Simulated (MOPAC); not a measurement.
**C3H5Ga (SMILES C#[C][GaH][CH3]): PM6-D3**

Aim: the vertical ionisation energy of C3H5Ga at PM6-D3, from 2 runs. 

Program for the calculation: MOPAC 23.2.5.

3 further runs of the same task are left out: 3 set aside as unsound or not needed.

### Step 1. Starting point

C3H5Ga has 9 atoms, charge 0, and is taken as a singlet. As SMILES, `C#[C][GaH][CH3]`. The shape was relaxed beforehand at PM6-D3.

Bond lengths: C1–C2 1.205 Å, C2–Ga3 1.861 Å, Ga3–C4 1.954 Å, C1–H5 1.035 Å, Ga3–H6 1.481 Å, C4–H7 1.103 Å, C4–H8 1.099 Å, C4–H9 1.103 Å. Some angles: C1–C2–Ga3 179.8°, C2–Ga3–C4 114.2°, C2–C1–H5 179.9°, C2–Ga3–H6 120.6°, C4–Ga3–H6 125.2°, Ga3–C4–H7 111.2°, Ga3–C4–H8 113.1°, Ga3–C4–H9 111.3°, H7–C4–H8 107.4°, H7–C4–H9 106.1°.

### Step 2. Vibrational wavenumbers at PM6-D3

File mol.mop:

```
FORCE THERMO(200,600,200) PM6-D3 AUX(PRECISION=6) THREADS=1
C3H5Ga charge 0

C 1.449169 1 0.791561 1 -2.111473 1
C 0.916302 1 0.733339 1 -1.031862 1
Ga 0.092086 1 0.638805 1 0.634481 1
C -1.003182 1 -0.957891 1 0.897872 1
H 1.906729 1 0.843829 1 -3.037921 1
H 0.289249 1 1.713807 1 1.634646 1
H -0.400679 1 -1.876371 1 0.800111 1
H -1.490462 1 -0.988600 1 1.881969 1
H -1.796311 1 -1.030608 1 0.135315 1
```

Command:

```console
$ mopac mol.mop
```

mol.out:

```text
MOPAC v23.2.5
PM6-D3 CALCULATION RESULTS

 *  PM6-D3     - CORRECT DISPERSION USING D3 METHOD
 *  FORCE      - FORCE CALCULATION SPECIFIED
 *  THREADS=1  - MULTI-THREADING NOT USED
 *  AUX        - OUTPUT AUXILIARY INFORMATION
 *  THERMO     - THERMODYNAMIC QUANTITIES TO BE CALCULATED
FORCE THERMO(200,600,200) PM6-D3 AUX(PRECISION=6) THREADS=1
 C3H5Ga charge 0

   ATOM   CHEMICAL          X               Y               Z
  NUMBER   SYMBOL      (ANGSTROMS)     (ANGSTROMS)     (ANGSTROMS)

     1       C          1.44916900  *   0.79156100  *  -2.11147300  *
     2       C          0.91630200  *   0.73333900  *  -1.03186200  *
     3      Ga          0.09208600  *   0.63880500  *   0.63448100  *
[... 5 lines of this table left out ...]
     9       H         -1.79631100  *  -1.03060800  *   0.13531500  *

          CARTESIAN COORDINATES

    NO.       ATOM           X           Y           Z

     1         C          1.4492      0.7916     -2.1115
     2         C          0.9163      0.7333     -1.0319
     3        Ga          0.0921      0.6388      0.6345
[... 5 lines of this table left out ...]
     9         H         -1.7963     -1.0306      0.1353

           Empirical Formula: C3 H5 Ga  =     9 atoms

      MOLECULAR POINT GROUP   :   Cs

      RHF CALCULATION, NO. OF DOUBLY OCCUPIED LEVELS = 10

          HEAT OF FORMATION =      53.498350 KCALS/MOLE

          CARTESIAN COORDINATE DERIVATIVES

   NUMBER  ATOM         X            Y            Z

     1       C      0.038478    -0.032117     0.084509
     2       C     -0.030069     0.041349    -0.040487
     3      Ga     -0.005769     0.036094    -0.025771
[... 5 lines of this table left out ...]
     9       H      0.013244    -0.017858     0.020075

 DIPOLE           X         Y         Z       TOTAL
 POINT-CHG.     1.218    -0.108     0.023     1.223
 HYBRID        -0.623     0.356    -0.065     0.720
 SUM            0.595     0.248    -0.041     0.646

          GRADIENT NORM =   0.15020

          MOLECULAR WEIGHT =  110.81

          ROTATIONAL CONSTANTS IN CM(-1)

          A =    0.42138077   B =    0.09789421   C =    0.08062819

           PRINCIPAL MOMENTS OF INERTIA IN UNITS OF 10**(-40)*GRAM-CM**2

          A =       66.4310   B =      285.9490   C =      347.1832

          ORIENTATION OF MOLECULE IN FORCE CALCULATION

    NO.       ATOM         X         Y         Z

     1          C      -2.6145   -0.2408    0.0428
     2          C      -1.4092   -0.2408    0.0428
     3         Ga       0.4523   -0.2359    0.0428
[... 5 lines of this table left out ...]
     9          H       0.9206    1.9411   -1.2391

    FIRST DERIVATIVES WILL BE USED IN THE CALCULATION OF SECOND DERIVATIVES

          ESTIMATED TIME TO COMPLETE CALCULATION =        0.00 SECONDS

    FOR POINT-GROUP Cs   THERE ARE   2 UNIQUE SYMMETRY FUNCTIONS.

 STEP:   1 TIME =     0.01 SECS, INTEGRAL =      0.01 TIME LEFT: 172799.99
 STEP:   2 TIME =     0.00 SECS, INTEGRAL =      0.01 TIME LEFT: 172799.99
 STEP:   3 TIME =     0.00 SECS, INTEGRAL =      0.01 TIME LEFT: 172799.99
 STEP:   4 TIME =     0.00 SECS, INTEGRAL =      0.01 TIME LEFT: 172799.99
 STEP:   5 TIME =     0.01 SECS, INTEGRAL =      0.02 TIME LEFT: 172799.98
 STEP:   6 TIME =     0.00 SECS, INTEGRAL =      0.02 TIME LEFT: 172799.98
 STEP:   7 TIME =     0.00 SECS, INTEGRAL =      0.02 TIME LEFT: 172799.98
 STEP:   8 TIME =     0.01 SECS, INTEGRAL =      0.02 TIME LEFT: 172799.98
 STEP:   9 TIME =     0.00 SECS, INTEGRAL =      0.02 TIME LEFT: 172799.98
 STEP:  10 TIME =     0.00 SECS, INTEGRAL =      0.02 TIME LEFT: 172799.98
 STEP:  11 TIME =     0.00 SECS, INTEGRAL =      0.02 TIME LEFT: 172799.98
 STEP:  12 TIME =     0.00 SECS, INTEGRAL =      0.02 TIME LEFT: 172799.98
 STEP:  13 TIME =     0.01 SECS, INTEGRAL =      0.03 TIME LEFT: 172799.97
 STEP:  14 TIME =     0.00 SECS, INTEGRAL =      0.03 TIME LEFT: 172799.97
 STEP:  15 TIME =     0.00 SECS, INTEGRAL =      0.03 TIME LEFT: 172799.97
 STEP:  16 TIME =     0.00 SECS, INTEGRAL =      0.03 TIME LEFT: 172799.97
 STEP:  17 TIME =     0.01 SECS, INTEGRAL =      0.04 TIME LEFT: 172799.96
 STEP:  18 TIME =     0.00 SECS, INTEGRAL =      0.04 TIME LEFT: 172799.96
 STEP:  19 TIME =     0.00 SECS, INTEGRAL =      0.04 TIME LEFT: 172799.96
 STEP:  20 TIME =     0.00 SECS, INTEGRAL =      0.04 TIME LEFT: 172799.96
 STEP:  21 TIME =     0.01 SECS, INTEGRAL =      0.05 TIME LEFT: 172799.95
 STEP:  22 TIME =     0.00 SECS, INTEGRAL =      0.05 TIME LEFT: 172799.95
 STEP:  23 TIME =     0.00 SECS, INTEGRAL =      0.05 TIME LEFT: 172799.95
 STEP:  24 TIME =     0.00 SECS, INTEGRAL =      0.05 TIME LEFT: 172799.95
 STEP:  25                       INTEGRAL =      0.05 TIME LEFT: 172799.95
 STEP:  26                       INTEGRAL =      0.05 TIME LEFT: 172799.95
 STEP:  27                       INTEGRAL =      0.05 TIME LEFT: 172799.95

(To convert to Hartree/Bohr^2, multiply by (10^(-21) x N x a0^2)/(4.184 x 627.51) =  0.0642)

           FORCE MATRIX IN MILLIDYNES/ANGSTROM

                  C  1       C  2      Ga  3       C  4       H  5       H  6
 ------------------------------------------------------------------------------
     C    1  23.188737
     C    2  18.802880  23.179680
    Ga    3   0.435655   3.660654   8.306133
     C    4   0.027475   0.265809   2.494396   9.592573
[... 4 lines of this table left out ...]
     H    9   0.005538   0.029455   0.488628   3.475503   0.004320   0.042675

                  H  7       H  8       H  9
 ------------------------------------------
     H    7   4.116328
     H    8   0.437309   4.163931
     H    9   0.447873   0.437207   4.116328

          HEAT OF FORMATION =      53.498350 KCALS/MOLE
[... 5 lines left out ...]
         DOES NOT INCLUDE THE  1 IMAGINARY FREQUENCIES
[... 33 lines left out ...]
           MASS-WEIGHTED COORDINATE ANALYSIS (NORMAL COORDINATES)
[... 35 lines left out ...]
 TRANSITION DIPOLE   0.1064         C 4 -- H 9         +33.8% (-99.9%)      0.7%
[... 7 lines left out ...]
 TRANSITION DIPOLE   0.0482         C 4 -- H 7         +22.1% (452.7%)     23.7%
[... 7 lines left out ...]
 TRANSITION DIPOLE   0.4470         C 2 -- Ga3         +24.4% ( 88.4%)      0.0%
[... 7 lines left out ...]
 TRANSITION DIPOLE   0.5064         C 2 -- Ga3         +28.3% ( 92.2%)      0.5%
[... 7 lines left out ...]
 TRANSITION DIPOLE   0.0025         C 4 -- H 7         +14.0% ( 44.7%)      0.0%
[... 7 lines left out ...]
 TRANSITION DIPOLE   1.3053         C 1 -- H 5         +38.0% (165.4%)    100.0%
[... 7 lines left out ...]
 TRANSITION DIPOLE   0.4644         Ga3 -- C 4         +19.1% ( 62.6%)     99.6%
[... 7 lines left out ...]
 TRANSITION DIPOLE   0.4027         C 4 -- H 8         +18.7% ( 79.2%)     14.8%
[... 5 lines left out ...]
 VIBRATION          9    4A"         ATOM PAIR     ENERGY CONTRIBUTION    RADIAL
 FREQUENCY           804.61         C 4 -- H 9         +34.7% ( 78.9%)     10.2%
 TRANSITION DIPOLE   0.6728         C 4 -- H 7         +34.7% ( 78.9%)     10.7%
 TRAVEL (Ang.)       0.3894         C 4 -- H 8         +17.8% ( 56.4%)      0.0%
 REDUCED MASS        0.5527         Ga3 -- C 4         +10.3% ( 43.0%)      0.0%
 EFFECTIVE MASS      3.4320
 FORCE CONSTANT      0.2108

 VIBRATION         10    6A'         ATOM PAIR     ENERGY CONTRIBUTION    RADIAL
 FREQUENCY           842.01         C 1 -- H 5         +93.6% ( 97.9%)      0.0%
 TRANSITION DIPOLE   0.5969         C 1 -- C 2          +5.4% ( 23.6%)      0.0%
 TRAVEL (Ang.)       0.2756         C 2 -- Ga3          +0.3% (  5.8%)      0.3%
 REDUCED MASS        1.0541         C 4 -- H 8          +0.3% (  5.1%)     17.6%
 EFFECTIVE MASS      2.3899
 FORCE CONSTANT      0.4403

 VIBRATION         11    7A'         ATOM PAIR     ENERGY CONTRIBUTION    RADIAL
 FREQUENCY           867.57         C 4 -- H 8         +44.1% ( 89.0%)     12.7%
 TRANSITION DIPOLE   0.7195         C 4 -- H 9         +22.3% ( 63.3%)      4.4%
 TRAVEL (Ang.)       0.3551         C 4 -- H 7         +22.3% ( 63.3%)      3.8%
 REDUCED MASS        0.6164         Ga3 -- C 4         +10.1% ( 42.6%)      2.5%
 EFFECTIVE MASS      3.2843
 FORCE CONSTANT      0.2734

 VIBRATION         12    5A"         ATOM PAIR     ENERGY CONTRIBUTION    RADIAL
 FREQUENCY           870.06         C 1 -- H 5         +93.4% ( 97.4%)      0.0%
 TRANSITION DIPOLE   0.5833         C 1 -- C 2          +5.4% ( 23.5%)      0.0%
 TRAVEL (Ang.)       0.2710         C 4 -- H 7          +0.3% (  5.4%)     12.0%
 REDUCED MASS        1.0552         C 4 -- H 9          +0.3% (  5.4%)     11.4%
 EFFECTIVE MASS      2.4115
 FORCE CONSTANT      0.4706

 VIBRATION         13    8A'         ATOM PAIR     ENERGY CONTRIBUTION    RADIAL
 FREQUENCY          1199.69         C 4 -- H 7         +44.1% ( 58.9%)      2.6%
 TRANSITION DIPOLE   0.7000         C 4 -- H 9         +44.1% ( 58.8%)      3.4%
 TRAVEL (Ang.)       0.3301         Ga3 -- C 4          +6.3% ( 22.3%)     29.1%
 REDUCED MASS        0.5157         C 4 -- H 8          +5.4% ( 20.6%)     27.0%
 EFFECTIVE MASS      1.7695
 FORCE CONSTANT      0.4373

 VIBRATION         14    6A"         ATOM PAIR     ENERGY CONTRIBUTION    RADIAL
 FREQUENCY          1240.10         C 4 -- H 8         +56.0% ( 64.4%)      0.0%
 TRANSITION DIPOLE   0.5643         C 4 -- H 7         +19.8% ( 38.2%)     10.8%
 TRAVEL (Ang.)       0.3555         C 4 -- H 9         +19.8% ( 38.2%)      9.4%
 REDUCED MASS        0.4302         Ga3 -- C 4          +4.5% ( 18.2%)      0.0%
 EFFECTIVE MASS      1.5270
 FORCE CONSTANT      0.3898

 VIBRATION         15    9A'         ATOM PAIR     ENERGY CONTRIBUTION    RADIAL
 FREQUENCY          1265.98         C 4 -- H 8         +37.8% ( 59.5%)      4.6%
 TRANSITION DIPOLE   0.7356         C 4 -- H 9         +27.5% ( 50.7%)      0.5%
 TRAVEL (Ang.)       0.3262         C 4 -- H 7         +27.5% ( 50.7%)      0.6%
 REDUCED MASS        0.5004         Ga3 -- C 4          +7.2% ( 25.9%)     92.8%
 EFFECTIVE MASS      2.1090
 FORCE CONSTANT      0.4726

 VIBRATION         16   10A'         ATOM PAIR     ENERGY CONTRIBUTION    RADIAL
 FREQUENCY          2321.92         C 1 -- C 2         +60.4% ( 94.4%)    100.0%
 TRANSITION DIPOLE   1.6359         C 2 -- Ga3         +22.0% ( 57.0%)    100.0%
 TRAVEL (Ang.)       0.0806         C 1 -- H 5         +17.5% ( 50.8%)    100.0%
 REDUCED MASS        4.4701
 EFFECTIVE MASS     10.5286
 FORCE CONSTANT     14.1993

 VIBRATION         17   11A'         ATOM PAIR     ENERGY CONTRIBUTION    RADIAL
 FREQUENCY          2408.04         Ga3 -- H 6         +99.9% (100.0%)    100.0%
 TRANSITION DIPOLE   0.2437
 TRAVEL (Ang.)       0.1680
 REDUCED MASS        0.9926
 EFFECTIVE MASS      1.2234
 FORCE CONSTANT      3.3912

 VIBRATION         18    7A"         ATOM PAIR     ENERGY CONTRIBUTION    RADIAL
 FREQUENCY          2660.75         C 4 -- H 9         +49.2% ( 72.2%)     97.1%
 TRANSITION DIPOLE   0.7403         C 4 -- H 7         +49.2% ( 72.2%)     97.8%
 TRAVEL (Ang.)       0.2246         Ga3 -- C 4          +0.8% (  9.4%)      0.0%
 REDUCED MASS        0.5023         C 4 -- H 8          +0.8% (  9.0%)      0.0%
 EFFECTIVE MASS      1.4580
 FORCE CONSTANT      2.0953

 VIBRATION         19   12A'         ATOM PAIR     ENERGY CONTRIBUTION    RADIAL
 FREQUENCY          2676.73         C 4 -- H 8         +59.8% ( 79.6%)     99.1%
 TRANSITION DIPOLE   0.6849         C 4 -- H 7         +19.7% ( 45.7%)     87.0%
 TRAVEL (Ang.)       0.2350         C 4 -- H 9         +19.7% ( 45.6%)     88.6%
 REDUCED MASS        0.4561         Ga3 -- C 4          +0.9% (  9.7%)      0.0%
 EFFECTIVE MASS      1.4703
 FORCE CONSTANT      1.9255

 VIBRATION         20   13A'         ATOM PAIR     ENERGY CONTRIBUTION    RADIAL
 FREQUENCY          2758.52         C 4 -- H 8         +39.6% ( 60.6%)     97.1%
 TRANSITION DIPOLE   0.7488         C 4 -- H 7         +30.1% ( 52.8%)     95.1%
 TRAVEL (Ang.)       0.2714         C 4 -- H 9         +30.1% ( 52.8%)     95.1%
 REDUCED MASS        0.3318         Ga3 -- C 4          +0.2% (  4.7%)     99.0%
 EFFECTIVE MASS      1.1362
 FORCE CONSTANT      1.4874

 VIBRATION         21   14A'         ATOM PAIR     ENERGY CONTRIBUTION    RADIAL
 FREQUENCY          2881.28         C 1 -- H 5         +86.3% ( 97.2%)    100.0%
 TRANSITION DIPOLE   1.0851         C 1 -- C 2         +12.5% ( 37.0%)    100.0%
 TRAVEL (Ang.)       0.1502         C 2 -- Ga3          +1.2% ( 11.6%)    100.0%
 REDUCED MASS        1.0376
 EFFECTIVE MASS      2.9153
 FORCE CONSTANT      5.0754

      SYMMETRY NUMBER FOR POINT-GROUP Cs  =  1

          SYSTEM IS A GROUND STATE

 C3H5Ga charge 0

          MOLECULE IS NOT LINEAR

          THERE ARE 21 GENUINE VIBRATIONS IN THIS SYSTEM
          THIS THERMODYNAMICS CALCULATION IS LIMITED TO
          MOLECULES WHICH HAVE NO INTERNAL ROTATIONS

                    CALCULATED THERMODYNAMIC PROPERTIES
                                          *
   TEMP. (K)   PARTITION FUNCTION   H.O.F.    ENTHALPY  HEAT CAPACITY ENTROPY
                                   KCAL/MOL   CAL/MOLE    CAL/K/MOL  CAL/K/MOL

 298.00  VIB.     0.1062D+02                  1959.4577    14.0652    11.2699
         ROT.     0.9161D+05                   888.2803     2.9808    25.6852
         INT.     0.9726D+06                  2847.7380    17.0460    36.9551
[... 19 lines of this table left out ...]
         TOT.                       61.825   12654.9985    31.9715    95.8684

   *: NOTE: HEATS OF FORMATION ARE RELATIVE TO THE
            ELEMENTS IN THEIR STANDARD STATE AT 298K
              (=  Standard Enthalpy of Formation).

            Hvib:  Zero-point energy is not included.
                   frequencies of less than zero cm-1 are not included.
            Hrot = (3/2)RT
            Htra = (3/2)RT + pV = (5/2)RT

            Heat capacity is Cp, not Cv

           FORCE CONSTANT IN CARTESIAN COORDINATES (Millidynes/A)

    ATOM   CHEMICAL       X               Y               Z
   NUMBER   SYMBOL  FORCE CONSTANT  FORCE CONSTANT  FORCE CONSTANT

      1       C       23.138479        1.040592        1.109057
      2       C       23.156613        0.840019        0.622171
      3      Ga        5.926058        5.536854        1.334654
[... 5 lines of this table left out ...]
      9       H        0.790997        1.019834        3.245560

 *                    *
 * JOB ENDED NORMALLY *
 *                    *

 TOTAL JOB TIME:             0.06 SECONDS

 == MOPAC DONE ==
```

Wall time 0.08 s (1 thread of Intel Xeon 6975P-C (Granite Rapids), shared host).

(Continued in part 2 of 2.)
